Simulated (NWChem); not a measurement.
System: C$_{2}$H$_{2}$Cl$_{2}$ cation, doublet; SMILES of the neutral closed-shell parent Cl/C=C/Cl

```xyz
6

Cl     0.0468    -2.1087     0.0000
C     -0.4624    -0.5244     0.0000
C      0.4624     0.5244     0.0000
Cl    -0.0468     2.1087     0.0000
H     -1.5366    -0.3483     0.0000
H      1.5366     0.3483     0.0000
```
Atoms are numbered in this order, from 1.

Results from NWChem. Pople sets run with spherical d functions. Spin-unrestricted. Medium grid unless said otherwise, to which SCAN and Minnesota functionals are sensitive. In the optimisation the excess spin sits in au (C2h, its own frame). The geometry was optimised at B3LYP/6-31G* (spherical d), spin-unrestricted. The spin multiplicity was typed, not searched, and may not be the lowest. No stability test was run on the SCF state. B3LYP is NWChem's, with the RPA form of VWN correlation.

Q: Order these by “lowest empty minus highest occupied level, either spin (eV)”, lowest first: PBE/6-31G*; r2SCAN/6-31G*; B3PW91/6-31G*; M06-2X/6-31G*.

A: PBE/6-31G* (0.77), r2SCAN/6-31G* (1.23), B3PW91/6-31G* (2.41), M06-2X/6-31G* (4.70)
